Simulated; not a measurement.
# SbC: a trial structure relaxed, part 2 of 4

Where does SbC go from the start given, DyNi type (Pnma, No. 62)?

DFT PBE, scalar-relativistic, plane waves, PAW. The steps go on from the part before.

**3. Coarse relaxation (candidate A)**

input.yaml

```yaml
crystal:
  lattice:
    - [7.0074185122, 0.0, 0.0]
    - [0.0, 4.156605291, 0.0]
    - [0.0, 0.0, 5.4225258473]
  atoms:
    - { symbol: Sb, position: [0.181, 0.25, 0.128] }
    - { symbol: Sb, position: [0.319, 0.75, 0.628] }
    - { symbol: Sb, position: [0.681, 0.25, 0.372] }
    - { symbol: Sb, position: [0.819, 0.75, 0.872] }
    - { symbol: C, position: [0.037, 0.25, 0.615] }
    - { symbol: C, position: [0.463, 0.75, 0.115] }
    - { symbol: C, position: [0.537, 0.25, 0.885] }
    - { symbol: C, position: [0.963, 0.75, 0.385] }
basis:
  ecutwfc: 420
kpoints:
  mp_grid: { grid: [4, 4, 4] }
hamiltonian:
  xc: pbe
scf:
  occupations: { method: gaussian, width: 0.1 }
  lower_state_search: "off"
output:
  forces: true
  stress: true
  eigenvalues: true
relax:
  adjacent_minimum: "off"
  f_tol: 0.04
  max_steps: 70
  cell: { stress_tol: 0.4 }
```

The run is started by

```
$ dft run input.yaml --threads 1 --pin off --max-ram 2560MiB --backend cpu --events-out ev --progress --plain --runs-dir out
```

Standard output:

```text
Warning: RAYON_NUM_THREADS=1 ignored (pool sized by the plan → 1); use --threads N
Engine: dft, x86_64-unknown-linux-gnu
Pseudopotentials: kind: paw
Pseudopotential: Sb, paw, valence charge 15, recommended cutoff 420 eV (normal), Sb.paw
Pseudopotential: C, paw, valence charge 4, recommended cutoff 420 eV (normal), C.paw
Functional definition: PBE
  parameter kappa = 0.804
  parameter beta = 0.06672455060314922
  exchange = pbe_x(kappa = kappa, mu = beta*pi^2/3)
  correlation = pbe_c(beta = beta)
Crystal: 8 atoms, lattice volume = 157.942 Å³
Basis set: ecut = 420 eV, 3101 PW (Γ), exchange–correlation on 96×60×80 points (8 copies of the dense FFT grid, shifted against one another)
Bands: 46, of which v1, the nominal top of the filled ones, is band 38 counted from 1 (37 counted from 0)
Symmetry: 8 space group operations
Space group: Pnma (ITA 62), of the structure as read, at distance tolerance 5.4e-5 Å
k-points: 27 of 64
Non-local potential: Sb, projectors of the file, l = 0: 2, l = 1: 2, l = 2: 2, l = 3: 2
Non-local potential: C, projectors of the file, l = 0: 2, l = 1: 2, l = 2: 1
PAW form: soft (Blöchl's): semilocal exchange-correlation on the pseudo side does not see the compensation charge
PAW one-centre angular grid: Sb, 590 points (default); XC on 64 Gauss nodes
PAW one-centre angular grid: C, 110 points (default); XC on 64 Gauss nodes
Initial density: superposition of atomic densities (neutral atoms: chi_scale 0, normalization atom), corrected by the library's trained network
Initial wavefunctions: pseudopotential atomic-orbital guess
Functional: x = pbe(κ = 0.804, μ = 0.2195149727645171), c = pbe(β = 0.06672455060314922)
SCF iter   1: F=—  HF=-26922.460538 eV  |F-HF|=—  |Δ(HF+E_count)|=         —  Δρ=2.34e-3  dr2=5.01e-3  ethr=1.77e-3  ⟨swp⟩=6.0  Hψ=4679  notcnv=0
preconditioner: auto → Kerker (q_TF=auto, 2.415 Å⁻¹)  [metal: Δε(μ)=0.024 eV  Ē_g=6.829 eV  σ=0.100 eV  W_gap=0.13  n_scr=38 (ndim 8)  ℏωp=17.7 eV  f_vac=0.000  D(μ)=5.85/eV (n_scr^D=42)]
SCF iter   2: F=—  HF=-26922.459272 eV  |F-HF|=—  |Δ(HF+E_count)|=   1.27e-3  Δρ=1.37e-3  dr2=1.79e-3  ethr=6.59e-6  ⟨swp⟩=2.0  Hψ=2479  notcnv=0
SCF iter   3: F=—  HF=-26922.459788 eV  |F-HF|=—  |Δ(HF+E_count)|=   5.17e-4  Δρ=4.20e-4  dr2=2.13e-4  ethr=2.35e-6  ⟨swp⟩=2.9  Hψ=2289  notcnv=0
SCF iter   4: F=—  HF=-26922.459831 eV  |F-HF|=—  |Δ(HF+E_count)|=   4.25e-5  Δρ=1.58e-4  dr2=2.98e-5  ethr=2.81e-7  ⟨swp⟩=2.5  Hψ=1693  notcnv=0
SCF iter   5: F=—  HF=-26922.459846 eV  |F-HF|=—  |Δ(HF+E_count)|=   1.54e-5  Δρ=2.54e-5  dr2=1.28e-6  ethr=3.92e-8  ⟨swp⟩=2.0  Hψ=2180  notcnv=0
SCF iter   6: F=—  HF=-26922.459846 eV  |F-HF|=—  |Δ(HF+E_count)|=   1.52e-7  Δρ=1.05e-5  dr2=1.45e-7  ethr=1.68e-9  ⟨swp⟩=2.3  Hψ=1614  notcnv=0
SCF iter   7: F=-26922.459846 eV  HF=-26922.459846 eV  |F-HF|=8.42e-9  |Δ(HF+E_count)|=   1.84e-8  Δρ=3.22e-6  dr2=1.31e-8  ethr=1.32e-10  ⟨swp⟩=8.0  Hψ=4851  notcnv=0
SCF 1 converged in 7 iterations: F = -26922.459846 eV  dr2 = 1.31e-8
relax step   1: F+E_penalty+E_count = -26922.45984611 eV  Δ(F+E_penalty+E_count) = +0.000e0 eV  max|allowed force component| = 2.933e-1 eV/Å  Δτ_max = 0.0000 Å  P = -13.336 GPa  Ω = 157.942 Å³  (7 SCF iters, dr2 threshold 1.00e-7 eV, accepted)
Crystal: 8 atoms, lattice volume = 137.806 Å³
Basis set: ecut = 420 eV, 2707 PW (Γ), exchange–correlation on 96×60×80 points (8 copies of the dense FFT grid, shifted against one another)
Initial density: handed on by an earlier stage of this run
Initial wavefunctions: those handed on with the density
iter 1 solved again at ethr=5.52e-4 eV; its pass at ethr=3.10e-3 eV (dr2=4.19e-1 eV) is discarded
SCF iter   1: F=—  HF=-26924.014076 eV  |F-HF|=—  |Δ(HF+E_count)|=         —  Δρ=1.32e-2  dr2=4.24e-1  ethr=5.52e-4  ⟨swp⟩=1.0  Hψ=6402  notcnv=0
preconditioner: auto → Kerker (q_TF=auto, 2.471 Å⁻¹)  [metal: Δε(μ)=0.046 eV  Ē_g=7.440 eV  σ=0.100 eV  W_gap=0.24  n_scr=38 (ndim 8)  ℏωp=19.0 eV  f_vac=0.000  D(μ)=6.19/eV (n_scr^D=52)]
SCF iter   2: F=—  HF=-26923.958382 eV  |F-HF|=—  |Δ(HF+E_count)|=   5.57e-2  Δρ=6.39e-3  dr2=1.07e-1  ethr=5.52e-4  ⟨swp⟩=1.2  Hψ=1254  notcnv=0
SCF iter   3: F=—  HF=-26923.940114 eV  |F-HF|=—  |Δ(HF+E_count)|=   1.83e-2  Δρ=8.71e-4  dr2=9.02e-4  ethr=1.41e-4  ⟨swp⟩=2.0  Hψ=1506  notcnv=0
SCF iter   4: F=—  HF=-26923.940178 eV  |F-HF|=—  |Δ(HF+E_count)|=   6.43e-5  Δρ=1.08e-4  dr2=1.32e-5  ethr=1.19e-6  ⟨swp⟩=2.0  Hψ=1688  notcnv=0
SCF iter   5: F=—  HF=-26923.940208 eV  |F-HF|=—  |Δ(HF+E_count)|=   3.00e-5  Δρ=3.79e-5  dr2=1.68e-6  ethr=1.74e-8  ⟨swp⟩=2.6  Hψ=2091  notcnv=0
SCF iter   6: F=-26923.940209 eV  HF=-26923.940209 eV  |F-HF|=8.27e-8  |Δ(HF+E_count)|=   6.24e-7  Δρ=1.01e-5  dr2=1.80e-7  ethr=1.05e-9  ⟨swp⟩=6.8  Hψ=4987  notcnv=0
SCF 2 converged in 6 iterations: F = -26923.940209 eV  dr2 = 1.80e-7
relax step   2: F+E_penalty+E_count = -26923.94020899 eV  Δ(F+E_penalty+E_count) = -1.480e0 eV  max|allowed force component| = 5.963e-1 eV/Å  Δτ_max = 0.0371 Å  P = -7.127 GPa  Ω = 137.806 Å³  energy of the carried Pulay correction = +1.844e-2 eV  (6 SCF iters, dr2 threshold 8.00e-7 eV, accepted)
Crystal: 8 atoms, lattice volume = 120.075 Å³
Basis set: ecut = 420 eV, 2345 PW (Γ), exchange–correlation on 96×60×80 points (8 copies of the dense FFT grid, shifted against one another)
iter 1 solved again at ethr=1.18e-3 eV; its pass at ethr=3.10e-3 eV (dr2=8.93e-1 eV) is discarded
SCF iter   1: F=—  HF=-26925.006632 eV  |F-HF|=—  |Δ(HF+E_count)|=         —  Δρ=2.26e-2  dr2=9.05e-1  ethr=1.18e-3  ⟨swp⟩=1.0  Hψ=6514  notcnv=0
preconditioner: auto → Kerker (q_TF=auto, 2.528 Å⁻¹)  [metal: Δε(μ)=0.082 eV  Ē_g=20.436 eV  σ=0.100 eV  W_gap=0.39  n_scr=32 (ndim 8)  ℏωp=29.5 eV  f_vac=0.000  D(μ)=4.24/eV (n_scr^D=32)]
SCF iter   2: F=—  HF=-26924.873474 eV  |F-HF|=—  |Δ(HF+E_count)|=   1.33e-1  Δρ=1.14e-2  dr2=2.33e-1  ethr=1.18e-3  ⟨swp⟩=2.0  Hψ=1482  notcnv=0
SCF iter   3: F=—  HF=-26924.831326 eV  |F-HF|=—  |Δ(HF+E_count)|=   4.21e-2  Δρ=1.77e-3  dr2=2.88e-3  ethr=3.07e-4  ⟨swp⟩=2.0  Hψ=1819  notcnv=0  defer=1
SCF iter   4: F=—  HF=-26924.831445 eV  |F-HF|=—  |Δ(HF+E_count)|=   1.19e-4  Δρ=3.45e-4  dr2=1.66e-4  ethr=3.78e-6  ⟨swp⟩=2.0  Hψ=1656  notcnv=0  defer=1
SCF iter   5: F=—  HF=-26924.831438 eV  |F-HF|=—  |Δ(HF+E_count)|=   6.82e-6  Δρ=9.01e-5  dr2=9.24e-6  ethr=2.19e-7  ⟨swp⟩=2.4  Hψ=1969  notcnv=0  defer=1
SCF iter   6: F=—  HF=-26924.831440 eV  |F-HF|=—  |Δ(HF+E_count)|=   1.74e-6  Δρ=3.20e-5  dr2=1.76e-6  ethr=1.05e-9  ⟨swp⟩=7.4  Hψ=5688  notcnv=0
SCF iter   7: F=-26924.831439 eV  HF=-26924.831439 eV  |F-HF|=1.67e-8  |Δ(HF+E_count)|=   2.31e-7  Δρ=5.37e-6  dr2=4.55e-8  ethr=1.05e-9  ⟨swp⟩=5.0  Hψ=4222  notcnv=0
SCF 3 converged in 7 iterations: F = -26924.831439 eV  dr2 = 4.55e-8
relax step   3: F+E_penalty+E_count = -26924.83143945 eV  Δ(F+E_penalty+E_count) = -8.912e-1 eV  max|allowed force component| = 1.114e0 eV/Å  Δτ_max = 0.1380 Å  P = +5.864 GPa  Ω = 120.075 Å³  energy of the carried Pulay correction = +3.689e-2 eV  (7 SCF iters, dr2 threshold 8.00e-7 eV, accepted)
[... from here on, the SCF cycles and remarks between the steps are left out ...]
relax step   4: F+E_penalty+E_count = -26925.60870130 eV  Δ(F+E_penalty+E_count) = -7.773e-1 eV  max|allowed force component| = 8.330e-1 eV/Å  Δτ_max = 0.1958 Å  P = +13.605 GPa  Ω = 113.585 Å³  energy of the carried Pulay correction = +4.426e-2 eV  (6 SCF iters, dr2 threshold 8.00e-7 eV, accepted)
relax step   5: F+E_penalty+E_count = -26926.83392114 eV  Δ(F+E_penalty+E_count) = -1.225e0 eV  max|allowed force component| = 9.288e-1 eV/Å  Δτ_max = 0.1971 Å  P = +7.333 GPa  Ω = 118.712 Å³  energy of the carried Pulay correction = +3.841e-2 eV  (6 SCF iters, dr2 threshold 8.00e-7 eV, accepted)
relax step   6: F+E_penalty+E_count = -26928.23724640 eV  Δ(F+E_penalty+E_count) = -1.403e0 eV  max|allowed force component| = 1.101e0 eV/Å  Δτ_max = 0.1948 Å  P = -0.664 GPa  Ω = 125.657 Å³  energy of the carried Pulay correction = +3.083e-2 eV  (7 SCF iters, dr2 threshold 8.00e-7 eV, accepted)
relax step   7: F+E_penalty+E_count = -26929.58773440 eV  Δ(F+E_penalty+E_count) = -1.350e0 eV  max|allowed force component| = 7.076e-1 eV/Å  Δτ_max = 0.1950 Å  P = -0.592 GPa  Ω = 126.616 Å³  energy of the carried Pulay correction = +2.982e-2 eV  (7 SCF iters, dr2 threshold 8.00e-7 eV, accepted)
relax step   8: F+E_penalty+E_count = -26930.03707734 eV  Δ(F+E_penalty+E_count) = -4.493e-1 eV  max|allowed force component| = 3.749e-1 eV/Å  Δτ_max = 0.1920 Å  P = +1.127 GPa  Ω = 127.323 Å³  energy of the carried Pulay correction = +2.907e-2 eV  (7 SCF iters, dr2 threshold 8.00e-7 eV, accepted)
relax step   9: F+E_penalty+E_count = -26930.17311887 eV  Δ(F+E_penalty+E_count) = -1.360e-1 eV  max|allowed force component| = 1.112e-1 eV/Å  Δτ_max = 0.0951 Å  P = +0.419 GPa  Ω = 126.762 Å³  energy of the carried Pulay correction = +2.966e-2 eV  (7 SCF iters, dr2 threshold 8.00e-7 eV, accepted)
relax step  10: F+E_penalty+E_count = -26930.10548311 eV  Δ(F+E_penalty+E_count) = +6.764e-2 eV  max|allowed force component| = 2.091e-1 eV/Å  Δτ_max = 0.0394 Å  P = -4.122 GPa  Ω = 131.464 Å³  energy of the carried Pulay correction = +2.478e-2 eV  (6 SCF iters, dr2 threshold 8.00e-7 eV, rejected (line search))
relax step  11: F+E_penalty+E_count = -26930.19326310 eV  Δ(F+E_penalty+E_count) = -2.014e-2 eV  max|allowed force component| = 5.388e-2 eV/Å  Δτ_max = 0.0387 Å  P = +0.053 GPa  Ω = 127.251 Å³  energy of the carried Pulay correction = +2.915e-2 eV  (8 SCF iters, accepted)
relax step  12: F+E_penalty+E_count = -26930.19638124 eV  Δ(F+E_penalty+E_count) = -3.118e-3 eV  max|allowed force component| = 2.400e-2 eV/Å  Δτ_max = 0.0273 Å  P = -0.005 GPa  Ω = 126.745 Å³  energy of the carried Pulay correction = +2.968e-2 eV  (6 SCF iters, dr2 threshold 1.81e-7 eV, accepted)
Basis set: ecut = 420 eV, 2507 PW (Γ), exchange–correlation on 90×48×80 points (8 copies of the dense FFT grid, shifted against one another)
Initial wavefunctions: pseudopotential atomic-orbital guess (no wavefunctions were taken with the density)
iter 1 solved again at ethr=3.42e-7 eV; its pass at ethr=3.10e-3 eV (dr2=2.60e-4 eV) is discarded
SCF iter   1: F=—  HF=-26930.185061 eV  |F-HF|=—  |Δ(HF+E_count)|=         —  Δρ=3.04e-4  dr2=1.50e-5  ethr=3.42e-7  ⟨swp⟩=3.1  Hψ=7802  notcnv=0
preconditioner: auto → Kerker (q_TF=auto, 2.505 Å⁻¹)  [metal: Δε(μ)=0.050 eV  Ē_g=9.086 eV  σ=0.100 eV  W_gap=0.28  n_scr=38 (ndim 8)  ℏωp=19.8 eV  f_vac=0.000  D(μ)=2.71/eV (n_scr^D=12)]
SCF iter   2: F=—  HF=-26930.185118 eV  |F-HF|=—  |Δ(HF+E_count)|=   5.65e-5  Δρ=1.62e-4  dr2=3.63e-6  ethr=1.98e-8  ⟨swp⟩=2.0  Hψ=1726  notcnv=0
SCF iter   3: F=—  HF=-26930.185137 eV  |F-HF|=—  |Δ(HF+E_count)|=   1.93e-5  Δρ=1.62e-5  dr2=5.83e-8  ethr=4.78e-9  ⟨swp⟩=2.0  Hψ=1736  notcnv=0
SCF iter   4: F=—  HF=-26930.185137 eV  |F-HF|=—  |Δ(HF+E_count)|=   1.94e-7  Δρ=2.46e-6  dr2=6.15e-9  ethr=6.74e-12  ⟨swp⟩=7.0  Hψ=5370  notcnv=0
SCF iter   5: F=-26930.185137 eV  HF=-26930.185137 eV  |F-HF|=3.60e-10  |Δ(HF+E_count)|=  3.24e-10  Δρ=5.67e-7  dr2=7.51e-10  ethr=6.74e-12  ⟨swp⟩=4.0  Hψ=3836  notcnv=0
SCF 13 converged in 5 iterations: F = -26930.185137 eV  dr2 = 7.51e-10
relax step  13: F+E_penalty+E_count = -26930.18513728 eV  Δ(F+E_penalty+E_count) = +1.124e-2 eV  max|allowed force component| = 2.422e-2 eV/Å  Δτ_max = 0.0000 Å  P = -0.086 GPa  Ω = 126.745 Å³  stress off target by 2.27e-1 GPa  SCF on the basis re-selected at this cell (its energy is not comparable with the rows above)  (5 SCF iters)
basis re-selected at this cell: Δ(F+E_penalty+E_count) = +1.124e-2 eV, ΔP = -0.081 GPa vs the last step (what re-selecting the basis moved, of the pressure what is left beyond the Pulay correction that the steps carried, after the strain that the cell walked since its last selection, with what the two solves' SCF thresholds leave and, on support functions, any second-order correction that the steps lacked; it is no measure of the basis error at this ecutwfc). The dense FFT grid was sized anew with the basis: this SCF ran on 45×24×40 points, the steps before it on 48×30×40, so part of this shift can come from that change (see relax.cell in the input reference). This SCF's stress stands 2.27e-1 GPa from its target on what of the cell is left free (relax.cell.stress_tol is 4.00e-1 GPa) and its largest allowed force component is 2.42e-2 eV/Å (relax.f_tol is 4.00e-2 eV/Å): within both
SCF converged after 5 iterations
Free energy (F): -26930.185137 eV
Harris-Foulkes:  -26930.185137 eV  (|F-HF|=3.60e-10)
Internal energy: -26930.171601 eV  (E = F + TS)
E sigma→0 (E₀):  -26930.178369 eV
Entropy (-TS):   -0.013536 eV (-1.692 meV/atom)
Fermi energy:    12.399307 eV
--- Per-component energies (eV) ---
  E_band       = -464.356202
  E_kinetic    = 1167.285103
  E_local      = -5916.675197  (includes V_loc(G=0)·N_el)
  E_nonlocal   = 1563.766290
  E_hartree    = 2675.245605
  E_xc         = -743.389468
  E_vxc        = -620.155020  (∫ρ·V_xc dr)
  E_paw        = -18700.505882  (= ΣΔE_a)
  E_vpaw       = -2009.066586  (= ΣTr[D̂ρ^β])
  E_aug_tail   = 0.000015  (compensation charges beyond the density's cutoff)
  E_ewald      = -6975.898067
  E_smearing   = -0.013536  (= −TS)
  E_closure    = 0.000000  (closes the sum)
  Σ components = -26930.185137   (vs F -26930.185137, Δ=0.00e0)
--- Forces (eV/Å), atoms counted from 1 ---
  atom   1  Sb    -0.00275153     0.00000000     0.02421933
  atom   2  Sb     0.00275153    -0.00000000     0.02421933
  atom   3  Sb    -0.00275153     0.00000000    -0.02421933
  atom   4  Sb     0.00275153    -0.00000000    -0.02421933
  atom   5  C     -0.00785498     0.00000000    -0.01624676
  atom   6  C      0.00785498    -0.00000000    -0.01624676
  atom   7  C     -0.00785498     0.00000000     0.01624676
  atom   8  C      0.00785498    -0.00000000     0.01624676
  max |Σ_I F_I| component: 3.79e-18 eV/Å
--- Stress (GPa, compression-positive) ---
        0.003271       0.000000       0.000000
        0.000000      -0.226808       0.000000
        0.000000       0.000000      -0.034464
  P = ⅓ Tr σ = -0.0860 GPa (-0.860 kbar)
--- Band table (eV; the first three rows and the last of 27) ---
  k-point 0: bands = ["-17.2163", "-17.2022", "-17.1609", "-17.1549", "-17.1547", "-17.1508", "-17.1437", "-17.1398", "-17.1325", "-17.1320", "-17.1303", "-17.1206", "-17.1113", "-17.1111", "-17.1057", "-17.1045", "-17.0937", "-17.0927", "-17.0911", "-17.0758", "-3.0281", "-0.4401", "0.1839", "0.3960", "2.6345", "4.5729", "4.5839", "5.5207", "7.3670", "8.4765", "9.5478", "10.1269", "10.5503", "10.5861", "10.7905", "11.2023", "11.4442", "11.4880", "13.2454", "14.2661", "14.9912", "15.0662", "15.5487", "15.7982", "16.4909", "16.5764"]
  k-point 1: bands = ["-17.2142", "-17.2042", "-17.1597", "-17.1552", "-17.1532", "-17.1511", "-17.1467", "-17.1435", "-17.1371", "-17.1355", "-17.1262", "-17.1175", "-17.1075", "-17.1074", "-17.1074", "-17.0999", "-17.0952", "-17.0912", "-17.0912", "-17.0803", "-2.7758", "-0.9270", "-0.1925", "1.1719", "1.8869", "3.6954", "5.7119", "6.4055", "8.3402", "8.6909", "8.9042", "10.0599", "10.1592", "10.2150", "10.9460", "11.3585", "11.5345", "11.7764", "13.5079", "13.5917", "14.6624", "15.0002", "15.0103", "15.2605", "16.2694", "16.7306"]
  k-point 2: bands = ["-17.2092", "-17.2092", "-17.1570", "-17.1570", "-17.1504", "-17.1504", "-17.1496", "-17.1496", "-17.1393", "-17.1393", "-17.1147", "-17.1147", "-17.1119", "-17.1119", "-17.0973", "-17.0973", "-17.0956", "-17.0956", "-17.0869", "-17.0869", "-2.0413", "-2.0413", "0.5184", "0.5184", "2.4546", "2.4546", "7.4175", "7.4175", "8.4220", "8.4220", "9.2798", "9.2798", "9.7410", "9.7410", "11.3097", "11.3097", "11.7319", "11.7319", "13.8614", "13.8614", "14.3150", "14.3150", "15.0824", "15.0824", "15.4399", "15.4399"]
  k-point 26: bands = ["-17.1664", "-17.1664", "-17.1664", "-17.1664", "-17.1446", "-17.1446", "-17.1446", "-17.1446", "-17.1225", "-17.1225", "-17.1225", "-17.1225", "-17.1131", "-17.1131", "-17.1131", "-17.1131", "-17.0866", "-17.0866", "-17.0866", "-17.0866", "0.8202", "0.8202", "0.8202", "0.8202", "2.9700", "2.9700", "2.9700", "2.9700", "8.4843", "8.4843", "8.4843", "8.4843", "9.1539", "9.1539", "9.1539", "9.1539", "11.2758", "11.2758", "11.2758", "11.2758", "14.7931", "14.7931", "14.7931", "14.7931", "17.3883", "17.3883"]
--- Relaxed structure (12 steps of the walk, 11 accepted, 1 SCFs on fresh bases) ---
  F+E_penalty+E_count = -26930.18513728 eV   max|allowed force component| = 2.422e-2 eV/Å   (the final SCF, on the basis selected at the relaxed cell)
  cell:  # Å, volume = 126.7447 Å³
    - [6.593665972022546, -5.395354368488535e-32, -2.025450438736383e-32]
    - [-1.9563588842321144e-32, 3.4228933241314663, 2.1497949781778494e-32]
    - [-1.2630520634142187e-32, 2.8045287005734914e-32, 5.615773311115109]
  atoms:
    - { symbol: Sb, position: [0.12541619599025705, 0.24999999999999997, 0.27264531322339663] }
    - { symbol: Sb, position: [0.3745838040097429, 0.7499999999999999, 0.7726453132233966] }
    - { symbol: Sb, position: [0.6254161959902572, 0.24999999999999997, 0.22735468677660334] }
    - { symbol: Sb, position: [0.8745838040097428, 0.7499999999999999, 0.7273546867766035] }
    - { symbol: C, position: [0.15726037907247786, 0.24999999999999997, 0.6637814225127602] }
    - { symbol: C, position: [0.34273962092752214, 0.7499999999999999, 0.16378142251276015] }
    - { symbol: C, position: [0.6572603790724779, 0.24999999999999997, 0.8362185774872396] }
    - { symbol: C, position: [0.8427396209275219, 0.7499999999999999, 0.33621857748723993] }
```

It took 5.5 min on 1 thread of an x86-64 CPU, shared host; peak memory 0.5 GiB.

The steps of the relaxation:

| step | E - E(step 1) (eV/cell) | largest force component (eV/Å) | pressure (GPa) | volume (Å³) |
| --- | --- | --- | --- | --- |
| 1 | 0.0000 | 0.2933 | -13.34 | 157.94 |
| 2 | -1.4804 | 0.5963 | -7.13 | 137.81 |
| 3 | -2.3716 | 1.1143 | 5.86 | 120.08 |
| 4 | -3.1489 | 0.8330 | 13.60 | 113.58 |
| 5 | -4.3741 | 0.9288 | 7.33 | 118.71 |
| 6 | -5.7774 | 1.1009 | -0.66 | 125.66 |
| 7 | -7.1279 | 0.7076 | -0.59 | 126.62 |
| 8 | -7.5772 | 0.3749 | 1.13 | 127.32 |
| 9 | -7.7133 | 0.1112 | 0.42 | 126.76 |
| 10 | -7.6456 | 0.2091 | -4.12 | 131.46 |
| 11 | -7.7334 | 0.0539 | 0.05 | 127.25 |
| 12 | -7.7365 | 0.0240 | 0.00 | 126.74 |
| 13 | -7.7253 | 0.0242 | -0.09 | 126.74 |

Step 1 is the start. Step 13 repeats the geometry before it on a plane-wave basis chosen anew for that cell, so its energy need not be comparable with the rows above. Step 10 was tried and not accepted.

|  | before | after | change |
| --- | --- | --- | --- |
| a (Å) | 7.007 | 6.594 | -5.9 % |
| b (Å) | 4.157 | 3.423 | -17.7 % |
| c (Å) | 5.423 | 5.616 | +3.6 % |
| volume (Å³/atom) | 19.74 | 15.84 | -19.8 % |
| shortest distance (Å) | 2.479 | 2.207 | -11.0 % |
| space group (0.01 Å) | Pnma | Pnma | same |

The run keeps the 8 symmetry operations of the start, so it could not have lowered the symmetry.

(Part 2 of 4 ends here.)
